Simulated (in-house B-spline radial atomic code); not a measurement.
# Lv⁺: numerical settings, good and bad

Which of these inputs for Lv⁺ still give the converged answer?

Method: scalar-relativistic (spin-free one-electron X2C) BHandHLYP, spin-polarised, spherical fractional occupations, Fermi nucleus, basis-set limit. Code: in-house B-spline radial atomic code version 1.

## (1) The atom as given

```
element       : livermorium (Z = 116)
charge        : +1
electrons     : 115
configuration : [Rn] 5f14 6d10 7s2 7p3
Hamiltonian   : scalar-relativistic (X2C)
nucleus       : Fermi, rms radius 6.123 fm
```

The outer shells:

[Rn] 5f14 6d10 7s2 7p3
```
[Rn] core
5f [↑↓][↑↓][↑↓][↑↓][↑↓][↑↓][↑↓]
6d [↑↓][↑↓][↑↓][↑↓][↑↓]
7s [↑↓]
7p [↑ ][↑ ][↑ ]
```

Where spins are not typed, each open shell is filled with up spins first.

A run counts as converged when the orbital gradient is under the tolerance times 116 hartree (or under the basis's noise floor) and the energy moved by less than 1e-8 hartree times the root of its size. Energy differences under 2e-04 hartree are noise.

Settings of the run:

```ini
Z = 116
electrons = 115.0
configuration = [Rn] 5f14 6d10 7s2 7p3
hamiltonian = x2c
method = bhandhlyp
spin_polarised = True
nucleus = fermi
rms_radius = 6.122588435307758
mass_number = 293
atomic_mass = 293.204583
speed_of_light = 137.035999084
knot_spacing = 0.22
spline_order = 8
gauss_points = 12
box_radius = 35.29
max_iterations = 70
damping = 0.5
damped_steps = 3
diis_vectors = 10
tolerance = 1e-08
start = Thomas-Fermi
```

From the earlier run of the reference: total energy -51791.358081 hartree. Levels, eight at most:

```csv
orbital,occupation,energy (eV),<r> (bohr)
5f down,7,-142.12,0.6414
6p up,3,-113.64,1.044
6p down,3,-113.37,1.044
6d up,5,-38.198,1.412
6d down,5,-37.706,1.393
7s up,1,-33.274,1.985
7s down,1,-30.447,1.939
7p up,3,-14.888,2.765
```

## (2) Spline order 10; cap on iterations 100; starting potential bare nucleus

Changes to the settings of step 1:

```diff
@@ -12,6 +12,6 @@
 knot_spacing = 0.22
-spline_order = 8
+spline_order = 10
 gauss_points = 12
 box_radius = 35.29
-max_iterations = 70
+max_iterations = 100
 damping = 0.5
@@ -20,2 +20,2 @@
 tolerance = 1e-08
-start = Thomas-Fermi
+start = bare nucleus
```

Command:

```sh
$ python run_scf.py task.json out
```

The settings of every run stand in task.json; they run in order.

The program writes no log. Results of the run, from its result record (rounded, main fields):

```text
{
  "status": "converged",
  "scf [iteration, energy, orbital gradient]": [
    [1, -45877.0766184, 34.0],
    [2, -45399.4020402, 15.9],
    [3, -51677.8515671, 3.06],
    [4, -51766.5407477, 1.09],
    [5, -51742.9192249, 0.824],
    [6, -51781.7526017, 0.473],
    [7, -51790.5945108, 0.165],
    [8, -51791.3235826, 0.0394],
    [9, -51791.3577223, 0.00418],
    [10, -51791.3580639, 0.000839],
    [11, -51791.3580895, 6.62e-05],
    [12, -51791.3580896, 8.48e-06],
    [13, -51791.3580896, 2.96e-06],
    [14, -51791.3580896, 1.46e-07]
  ],
  "energy [hartree]": {"total": -51791.3580897, "kinetic": 77123.4022305, "nuclear": -146434.52623, "coulomb": 18290.3542714, "exact_exchange": -378.089838054, "xc": -392.498523335},
  "orbitals [hartree, bohr; first row names the columns]": [
    ["name", "occ", "eps", "<r>"],
    ["1s up", 1.0, -7762.4515, 0.0080578],
    ["1s down", 1.0, -7762.4496, 0.0080578],
    ["2s up", 1.0, -1612.2346, 0.037088],
    ["2s down", 1.0, -1612.234, 0.037088],
    ["2p up", 3.0, -1202.4193, 0.038312],
    ["2p down", 3.0, -1202.4176, 0.038312],
    ["3s up", 1.0, -438.63526, 0.099876],
    ["3s down", 1.0, -438.63377, 0.099876],
    ["3p up", 3.0, -329.3282, 0.10969],
    ["3p down", 3.0, -329.3263, 0.10969],
    ["3d up", 5.0, -258.55709, 0.10353],
    ["3d down", 5.0, -258.55632, 0.10353],
    ["4s up", 1.0, -129.20735, 0.21475],
    ["4s down", 1.0, -129.20497, 0.21475],
    ["4p up", 3.0, -93.588161, 0.24161],
    ["4p down", 3.0, -93.585588, 0.24161],
    ["4d up", 5.0, -66.978591, 0.25269],
    ["4d down", 5.0, -66.977238, 0.25269],
    ["5s up", 1.0, -35.63792, 0.42361],
    ["5s down", 1.0, -35.633313, 0.42363],
    ["5p up", 3.0, -23.586332, 0.48897],
    ["5p down", 3.0, -23.58209, 0.48899],
    ["4f up", 7.0, -44.473775, 0.23932],
    ["4f down", 7.0, -44.472712, 0.23931],
    ["5d up", 5.0, -13.780748, 0.55396],
    ["5d down", 5.0, -13.777799, 0.55388],
    ["6s up", 1.0, -7.6944447, 0.84858],
    ["6s down", 1.0, -7.6808746, 0.84917],
    ["6p up", 3.0, -4.176173, 1.0439],
    ["6p down", 3.0, -4.1663622, 1.0445],
    ["5f up", 7.0, -5.2260935, 0.64147],
    ["5f down", 7.0, -5.2228277, 0.64143],
    ["6d up", 5.0, -1.4037621, 1.4116],
    ["6d down", 5.0, -1.3856843, 1.3926],
    ["7s up", 1.0, -1.2227915, 1.9846],
    ["7s down", 1.0, -1.118894, 1.9392],
    ["7p up", 3.0, -0.54710844, 2.7649]
  ],
  "sum_r [bohr^k]": {"-1": 1386.448, "1": 62.4729, "2": 80.25356},
  "energy_minus_base [hartree]": -8.21001595e-06
}
```

Run time: 0.71 s. Hardware: 1 thread, shared host.

energy_minus_base is the energy less that of the reference run.

## (3) Spline order 5; box radius 1.41; cap on iterations 100; number of damped steps 30

Changes to the settings of step 2:

```diff
@@ -12,10 +12,10 @@
 knot_spacing = 0.22
-spline_order = 10
+spline_order = 5
 gauss_points = 12
-box_radius = 35.29
+box_radius = 1.41
 max_iterations = 100
 damping = 0.5
-damped_steps = 3
+damped_steps = 30
 diis_vectors = 10
 tolerance = 1e-08
-start = bare nucleus
+start = Thomas-Fermi
```

Result record:

```text
{
  "status": "converged",
  "warnings": ["5s up reaches the box edge", "5s down reaches the box edge", "5p up reaches the box edge", "5p down reaches the box edge", "5d up reaches the box edge", "5d down reaches the box edge", "6s up reaches the box edge", "6s down reaches the box edge", "6p up has a positive eigenvalue: unbound, held by the box", "6p down has a positive eigenvalue: unbound, held by the box", "5f up has a positive eigenvalue: unbound, held by the box", "5f down has a positive eigenvalue: unbound, held by the box", "6d up has a positive eigenvalue: unbound, held by the box", "6d down has a positive eigenvalue: unbound, held by the box", "7s up has a positive eigenvalue: unbound, held by the box", "7s down has a positive eigenvalue: unbound, held by the box", "7p up has a positive eigenvalue: unbound, held by the box"],
  "scf [iteration, energy, orbital gradient]": [
    [1, -51637.4772795, 3.83],
    [2, -51650.5632165, 0.636],
    [3, -51655.2813156, 0.154],
    [4, -51655.4366165, 0.0566],
    [5, -51655.4432759, 0.0234],
    [6, -51655.4438116, 0.0104],
    [7, -51655.4438887, 0.00466],
    [8, -51655.4439025, 0.00211],
    [9, -51655.4439052, 0.000966],
    [10, -51655.4439057, 0.000443],
    [11, -51655.4439058, 0.000204],
    [12, -51655.4439058, 9.52e-05],
    [13, -51655.4439058, 4.47e-05],
    [14, -51655.4439058, 2.11e-05],
    [15, -51655.4439058, 9.95e-06],
    [16, -51655.4439058, 4.7e-06],
    [17, -51655.4439058, 2.23e-06],
    [18, -51655.4439058, 1.06e-06]
  ],
  "energy [hartree]": {"total": -51655.4439059, "kinetic": 77661.8110433, "nuclear": -147712.024634, "coulomb": 19182.573392, "exact_exchange": -386.61491981, "xc": -401.188787013},
  "orbitals [hartree, bohr; first row names the columns]": [
    ["name", "occ", "eps", "<r>"],
    ["1s up", 1.0, -7751.7638, 0.0080581],
    ["1s down", 1.0, -7751.7142, 0.008058],
    ["2s up", 1.0, -1602.0536, 0.037094],
    ["2s down", 1.0, -1602.0258, 0.037094],
    ["2p up", 3.0, -1192.2695, 0.038321],
    ["2p down", 3.0, -1192.2216, 0.038322],
    ["3s up", 1.0, -429.12479, 0.099921],
    ["3s down", 1.0, -429.08427, 0.099924],
    ["3p up", 3.0, -319.8753, 0.10976],
    ["3p down", 3.0, -319.82791, 0.10977],
    ["3d up", 5.0, -249.05291, 0.10363],
    ["3d down", 5.0, -249.02595, 0.10363],
    ["4s up", 1.0, -120.30958, 0.21508],
    ["4s down", 1.0, -120.24734, 0.21512],
    ["4p up", 3.0, -84.796004, 0.24226],
    ["4p down", 3.0, -84.734186, 0.24231],
    ["4d up", 5.0, -58.219865, 0.25381],
    ["4d down", 5.0, -58.17934, 0.25379],
    ["5s up", 1.0, -27.772727, 0.42768],
    ["5s down", 1.0, -27.675378, 0.4281],
    ["5p up", 3.0, -16.018038, 0.49838],
    ["5p down", 3.0, -15.934443, 0.49881],
    ["4f up", 7.0, -35.65382, 0.24098],
    ["4f down", 7.0, -35.622938, 0.24095],
    ["5d up", 5.0, -6.5206885, 0.57311],
    ["5d down", 5.0, -6.4601983, 0.57286],
    ["6s up", 1.0, -1.4552205, 0.80981],
    ["6s down", 1.0, -1.3278466, 0.8114],
    ["6p up", 3.0, 2.6785455, 0.86986],
    ["6p down", 3.0, 2.7973027, 0.87069],
    ["5f up", 7.0, 1.7600553, 0.66035],
    ["5f down", 7.0, 1.8160852, 0.65978],
    ["6d up", 5.0, 7.234336, 0.88607],
    ["6d down", 5.0, 7.3299825, 0.88393],
    ["7s up", 1.0, 13.221383, 0.87561],
    ["7s down", 1.0, 13.605384, 0.87018],
    ["7p up", 3.0, 18.684978, 0.85606]
  ],
  "sum_r [bohr^k]": {"-1": 1397.565, "1": 48.83526, "2": 34.47415},
  "energy_minus_base [hartree]": 135.914176
}
```

Wall time 0.59 s (1 thread, shared host).

It converged, but the warnings show orbitals that are unbound or carry amplitude at the edge of the box (from a small box or a coarse basis), so the numbers can't be trusted as the atom's.

## (4) Cap on iterations 3; number of damped steps 1; convergence tolerance 0.001

Changes to the settings of step 3:

```diff
@@ -12,10 +12,10 @@
 knot_spacing = 0.22
-spline_order = 5
+spline_order = 8
 gauss_points = 12
-box_radius = 1.41
-max_iterations = 100
+box_radius = 35.29
+max_iterations = 3
 damping = 0.5
-damped_steps = 30
+damped_steps = 1
 diis_vectors = 10
-tolerance = 1e-08
+tolerance = 0.001
 start = Thomas-Fermi
```

Result record:

```text
{
  "status": "not_converged",
  "scf [iteration, energy, orbital gradient]": [
    [1, -51781.5097871, 3.77],
    [2, -51790.6760743, 0.387],
    [3, -51791.2205845, 0.145]
  ],
  "energy [hartree]": {"total": -51791.2205845, "kinetic": 77225.3907165, "nuclear": -146578.478672, "coulomb": 18333.7315323, "exact_exchange": -378.726877119, "xc": -393.137284055}
}
```

Run time: 0.2 s. Hardware: 1 thread, shared host.

Not converged after 3 iterations; the orbital gradient stood at 0.14, so this energy is not a result. It was still falling, so a higher cap would help.

## (5) Knot spacing (logarithmic) 1; spline order 3; cap on iterations 50; damping (share of the old matrix) 0.95

Settings of the run:

```ini
Z = 116
electrons = 115.0
configuration = [Rn] 5f14 6d10 7s2 7p3
hamiltonian = x2c
method = bhandhlyp
spin_polarised = True
nucleus = fermi
rms_radius = 6.122588435307758
mass_number = 293
atomic_mass = 293.204583
speed_of_light = 137.035999084
knot_spacing = 1.0
spline_order = 3
gauss_points = 12
box_radius = 35.29
max_iterations = 50
damping = 0.95
damped_steps = 3
diis_vectors = 10
tolerance = 1e-08
start = Thomas-Fermi
```

Result record:

```text
{
  "status": "converged",
  "scf [iteration, energy, orbital gradient]": [
    [1, -48373.7418749, 13.6],
    [2, -48315.2692802, 11.4],
    [3, -48328.8754949, 10.6],
    [4, -48361.1501677, 11.0],
    [5, -48539.3369719, 15.8],
    [6, -48660.9343516, 6.53],
    [7, -48675.5102468, 1.81],
    [8, -48677.3029385, 0.232],
    [9, -48677.3316943, 0.00732],
    [10, -48677.3317203, 0.00014],
    [11, -48677.3317203, 3.63e-06],
    [12, -48677.3317203, 9.06e-08]
  ],
  "energy [hartree]": {"total": -48677.3317203, "kinetic": 73481.298349, "nuclear": -135545.412256, "coulomb": 14044.3812526, "exact_exchange": -316.737908007, "xc": -340.861158314},
  "orbitals [hartree, bohr; first row names the columns]": [
    ["name", "occ", "eps", "<r>"],
    ["1s up", 1.0, -7804.9175, 0.0082668],
    ["1s down", 1.0, -7804.9175, 0.0082668],
    ["2s up", 1.0, -1569.4064, 0.04449],
    ["2s down", 1.0, -1569.4064, 0.04449],
    ["2p up", 3.0, -1238.1158, 0.043333],
    ["2p down", 3.0, -1238.1158, 0.043333],
    ["3s up", 1.0, -364.55789, 0.16297],
    ["3s down", 1.0, -364.55788, 0.16297],
    ["3p up", 3.0, -313.43958, 0.16336],
    ["3p down", 3.0, -313.43957, 0.16336],
    ["3d up", 5.0, -296.25491, 0.12279],
    ["3d down", 5.0, -296.2549, 0.12279],
    ["4s up", 1.0, -80.090383, 0.4943],
    ["4s down", 1.0, -80.090323, 0.4943],
    ["4p up", 3.0, -73.134616, 0.49458],
    ["4p down", 3.0, -73.134555, 0.49458],
    ["4d up", 5.0, -73.613224, 0.40735],
    ["4d down", 5.0, -73.613188, 0.40734],
    ["5s up", 1.0, -15.699969, 1.3259],
    ["5s down", 1.0, -15.699521, 1.3259],
    ["5p up", 3.0, -14.730179, 1.3261],
    ["5p down", 3.0, -14.729747, 1.3261],
    ["4f up", 7.0, -87.018066, 0.21176],
    ["4f down", 7.0, -87.018059, 0.21176],
    ["5d up", 5.0, -14.574604, 1.2157],
    ["5d down", 5.0, -14.574303, 1.2156],
    ["6s up", 1.0, -2.5647668, 2.9014],
    ["6s down", 1.0, -2.5641181, 2.9013],
    ["6p up", 3.0, -2.3818346, 2.9021],
    ["6p down", 3.0, -2.3812602, 2.9021],
    ["5f up", 7.0, -31.402715, 0.46247],
    ["5f down", 7.0, -31.402694, 0.46247],
    ["6d up", 5.0, -2.1561612, 2.8443],
    ["6d down", 5.0, -2.1557062, 2.8442],
    ["7s up", 1.0, -0.43881286, 5.4251],
    ["7s down", 1.0, -0.3680729, 5.4731],
    ["7p up", 3.0, -0.37609537, 5.4858]
  ],
  "sum_r [bohr^k]": {"-1": 1290.57, "1": 122.1464, "2": 363.7375},
  "energy_minus_base [hartree]": 3114.02636
}
```

It took 0.24 s on 1 thread, shared host.

## (6) Gauss points an interval 16; cap on iterations 100; convergence tolerance 0.001

Settings of the run:

```ini
Z = 116
electrons = 115.0
configuration = [Rn] 5f14 6d10 7s2 7p3
hamiltonian = x2c
method = bhandhlyp
spin_polarised = True
nucleus = fermi
rms_radius = 6.122588435307758
mass_number = 293
atomic_mass = 293.204583
speed_of_light = 137.035999084
knot_spacing = 0.22
spline_order = 8
gauss_points = 16
box_radius = 35.29
max_iterations = 100
damping = 0.5
damped_steps = 3
diis_vectors = 10
tolerance = 0.001
start = Thomas-Fermi
```

Result record:

```text
{
  "status": "converged",
  "scf [iteration, energy, orbital gradient]": [
    [1, -51781.5097717, 3.77],
    [2, -51790.6760728, 0.387],
    [3, -51791.2920737, 0.146],
    [4, -51791.3505057, 0.0592],
    [5, -51791.3572868, 0.0117],
    [6, -51791.3580546, 0.00154],
    [7, -51791.3580813, 0.000117],
    [8, -51791.3580816, 3.61e-05]
  ],
  "energy [hartree]": {"total": -51791.3580816, "kinetic": 77123.4251945, "nuclear": -146434.580582, "coulomb": 18290.3862887, "exact_exchange": -378.090148141, "xc": -392.498834782},
  "orbitals [hartree, bohr; first row names the columns]": [
    ["name", "occ", "eps", "<r>"],
    ["1s up", 1.0, -7762.451, 0.0080578],
    ["1s down", 1.0, -7762.4491, 0.0080578],
    ["2s up", 1.0, -1612.2342, 0.037088],
    ["2s down", 1.0, -1612.2335, 0.037088],
    ["2p up", 3.0, -1202.4189, 0.038312],
    ["2p down", 3.0, -1202.4172, 0.038312],
    ["3s up", 1.0, -438.63486, 0.099876],
    ["3s down", 1.0, -438.63337, 0.099876],
    ["3p up", 3.0, -329.3278, 0.10969],
    ["3p down", 3.0, -329.32589, 0.10969],
    ["3d up", 5.0, -258.55668, 0.10353],
    ["3d down", 5.0, -258.55592, 0.10353],
    ["4s up", 1.0, -129.207, 0.21475],
    ["4s down", 1.0, -129.20463, 0.21475],
    ["4p up", 3.0, -93.587827, 0.24161],
    ["4p down", 3.0, -93.585254, 0.24161],
    ["4d up", 5.0, -66.978262, 0.25269],
    ["4d down", 5.0, -66.976908, 0.25269],
    ["5s up", 1.0, -35.637656, 0.42361],
    ["5s down", 1.0, -35.633047, 0.42363],
    ["5p up", 3.0, -23.586087, 0.48897],
    ["5p down", 3.0, -23.581843, 0.48899],
    ["4f up", 7.0, -44.47344, 0.23932],
    ["4f down", 7.0, -44.472377, 0.23931],
    ["5d up", 5.0, -13.780521, 0.55396],
    ["5d down", 5.0, -13.77757, 0.55388],
    ["6s up", 1.0, -7.6942907, 0.84858],
    ["6s down", 1.0, -7.6807159, 0.84917],
    ["6p up", 3.0, -4.1760536, 1.0439],
    ["6p down", 3.0, -4.1662353, 1.0445],
    ["5f up", 7.0, -5.225887, 0.64147],
    ["5f down", 7.0, -5.2226201, 0.64142],
    ["6d up", 5.0, -1.403684, 1.4116],
    ["6d down", 5.0, -1.385598, 1.3926],
    ["7s up", 1.0, -1.2227503, 1.9846],
    ["7s down", 1.0, -1.1188507, 1.9392],
    ["7p up", 3.0, -0.54708551, 2.765]
  ],
  "sum_r [bohr^k]": {"-1": 1386.448, "1": 62.47255, "2": 80.2528},
  "energy_minus_base [hartree]": -1.09270331e-07
}
```

It took 0.47 s on 1 thread, shared host.

## (7) What each setting did

| run | outcome | iterations | energy less the reference (hartree) |
| --- | --- | --- | --- |
| reference | converged | 10 | 0 |
| spline order 10; cap on iterations 100; starting potential bare nucleus | converged | 14 | below noise |
| spline order 5; box radius 1.41; cap on iterations 100; number of damped steps 30 | converged | 18 | +136 |
| cap on iterations 3; number of damped steps 1; convergence tolerance 0.001 | not converged | 3 | - |
| knot spacing (logarithmic) 1; spline order 3; cap on iterations 50; damping (share of the old matrix) 0.95 | converged | 12 | +3.11e+03 |
| Gauss points an interval 16; cap on iterations 100; convergence tolerance 0.001 | converged | 8 | below noise |

Of 5 changed inputs, 2 gave the reference energy within 2e-04 hartree, 2 converged to another value and 1 did not converge. The worst converged miss is +3.11e+03 hartree (knot spacing (logarithmic) 1; spline order 3; cap on iterations 50; damping (share of the old matrix) 0.95): that the iterations converge says nothing of the basis, the quadrature or the box.
